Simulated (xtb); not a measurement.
**CH4BOS (SMILES CO[B]S) at GFN2-xTB**

Wanted: a structure relaxation of CH4BOS. 

Program for the calculation: xtb 6.7.1.

2 further runs of the same task are left out: 2 set aside as unsound or not needed.

### 1 Starting point

CH4BOS: 8 atoms, total charge 0, spin state doublet. As SMILES, `CO[B]S`. All atoms were displaced at random from a relaxed shape. The run starts from this shape.

Bond lengths: C1–O2 1.401 Å, O2–B3 1.183 Å, B3–S4 1.832 Å, C1–H5 0.996 Å, C1–H6 1.222 Å, C1–H7 1.185 Å, S4–H8 1.481 Å. Angles: C1–O2–B3 141.1°, O2–B3–S4 126.1°, O2–C1–H5 120.8°, O2–C1–H6 106.6°, O2–C1–H7 108.1°, B3–S4–H8 99.3°, H5–C1–H6 108.0°, H5–C1–H7 111.2°, H6–C1–H7 100.1°.

### 2 A geometry optimisation at GFN2-xTB

xtb.inp

```
$opt
   engine=rf
$end
```

geom.xyz

```xyz
8

C     -0.47067    -0.00713    -0.91919
O      0.73534    -0.58312    -0.49962
B      1.39404    -0.73605     0.47047
S      0.99492    -0.13138     2.15324
H     -1.00508    -0.41868    -1.65208
H     -0.21518     1.14455    -1.23978
H     -1.13841     0.18830     0.03987
H     -0.19784     0.68693     1.83659
```

Started as:

```bash
$ xtb geom.xyz --gfn 2 -I xtb.inp -u 1 -o normal --parallel 1 > run.log
```

What it wrote:

```text
* xtb version 6.7.1
[...]
          :  # basis functions                  26          :
[...]
          :  # electrons                        23          :
[...]
          :  Hamiltonian                  GFN2-xTB          :
[...]
          :  net charge                          0          :
          :  unpaired electrons                  1          :
[...]
   *** convergence criteria satisfied after 12 iterations ***
[...]
   *** GEOMETRY OPTIMIZATION CONVERGED AFTER 10 ITERATIONS ***
[...]
   *** convergence criteria satisfied after 3 iterations ***
[...]
         ::                     SUMMARY                     ::
         :::::::::::::::::::::::::::::::::::::::::::::::::::::
         :: total energy             -12.689111488436 Eh    ::
         :: gradient norm              0.000725540152 Eh/a0 ::
         :: HOMO-LUMO gap              2.948886224938 eV    ::
         ::.................................................::
         :: SCC energy               -12.784792132029 Eh    ::
         :: -> isotropic ES            0.038060745405 Eh    ::
         :: -> anisotropic ES          0.001319421223 Eh    ::
         :: -> anisotropic XC          0.001493507628 Eh    ::
         :: -> dispersion             -0.003880183509 Eh    ::
         :: repulsion energy           0.095680643594 Eh    ::
         :: add. restraining           0.000000000000 Eh    ::
         :: total charge               0.000000000000 e     ::
         :::::::::::::::::::::::::::::::::::::::::::::::::::::
[...]
        12        1.0000           -0.2985759              -8.1247 (HOMO)
        13                         -0.1902063              -5.1758 (LUMO)
[...]
     #   Z          covCN         q      C6AA      α(0)
     1   6 C        3.627     0.032    20.459     6.516
     2   8 O        1.638    -0.299    18.994     5.883
     3   5 B        1.692     0.315    35.230    12.508
     4  16 S        1.822    -0.362   156.911    21.084
     5   1 H        0.925     0.063     2.162     2.299
     6   1 H        0.924     0.056     2.241     2.341
     7   1 H        0.924     0.043     2.412     2.429
     8   1 H        0.922     0.151     1.382     1.839
[...]
molecular dipole:
                 x           y           z       tot (Debye)
 q only:       -0.555       0.212      -0.712
   full:       -0.905       0.373      -1.024       3.600
molecular quadrupole (traceless):
[...]
          | TOTAL ENERGY              -12.689111488436 Eh   |
          | GRADIENT NORM               0.000725540152 Eh/α |
          | HOMO-LUMO GAP               2.948886224938 eV   |
           -------------------------------------------------
[...]
```

Standard error:

```text
normal termination of xtb
```

It also wrote xtbopt.xyz:

```text
8
 energy: -12.689111488436 gnorm: 0.000725540152 xtb: 6.7.1
C           -0.49333508023239        0.10463772299238       -0.89798929627732
O            0.71453485594310       -0.57867096105796       -0.56623662708517
B            1.37305475291382       -0.74068275697961        0.54383952012089
S            0.98525522752020       -0.09143076138962        2.19825653332043
H           -0.98466364649060       -0.46078382452716       -1.68927489508590
H           -0.24482201617737        1.10435438294179       -1.25771486947880
H           -1.15315269422963        0.17616049496787       -0.02949170232251
H           -0.09975139924712        0.62983570305231        1.88811133680839
```

Wall time 0.16 s (1 thread of Intel Xeon at 2.50GHz (Skylake/Cascade Lake), shared host).

Step by step:

| step | energy from the first frame kept (eV) |
| --- | --- |
| 0 | 0.0000 |
| 1 | -0.9136 |
| 2 | -1.0929 |
| 3 | -1.1060 |
| 4 | -1.1131 |
| 5 | -1.1159 |
| 6 | -1.1179 |
| 7 | -1.1182 |
| 8 | -1.1184 |
| 9 | -1.1185 |

After the run. Bond lengths: C1–O2 1.427 Å, O2–B3 1.301 Å, B3–S4 1.819 Å, C1–H5 1.090 Å, C1–H6 1.091 Å, C1–H7 1.093 Å, S4–H8 1.339 Å. Angles: C1–O2–B3 133.4°, O2–B3–S4 128.6°, O2–C1–H5 107.6°, O2–C1–H6 108.8°, O2–C1–H7 111.0°, B3–S4–H8 98.9°, H5–C1–H6 109.8°, H5–C1–H7 109.8°, H6–C1–H7 109.8°.

### 3 Summary of results

Level: GFN2-xTB.

| quantity | value |
| --- | --- |
| total energy at the end | -12.68911 Eh |
| dipole moment | 3.60 D |
| HOMO energy (partly filled) | -8.12 eV |
| LUMO energy | -5.18 eV |
| dispersion energy | -10.19 kJ/mol |
| mean polarisability (D4 model) | 54.9 bohr³ |

In words: At the final geometry: Bond lengths: C1–O2 1.427 Å, O2–B3 1.301 Å, B3–S4 1.819 Å, C1–H5 1.090 Å, C1–H6 1.091 Å, C1–H7 1.093 Å, S4–H8 1.339 Å. Angles: C1–O2–B3 133.4°, O2–B3–S4 128.6°, O2–C1–H5 107.6°, O2–C1–H6 108.8°, O2–C1–H7 111.0°, B3–S4–H8 98.9°, H5–C1–H6 109.8°, H5–C1–H7 109.8°, H6–C1–H7 109.8°. The optimisation took 10 steps and changed the energy by -1.118 eV. Mulliken charges run from -0.36 on S4 to +0.31 on B3.
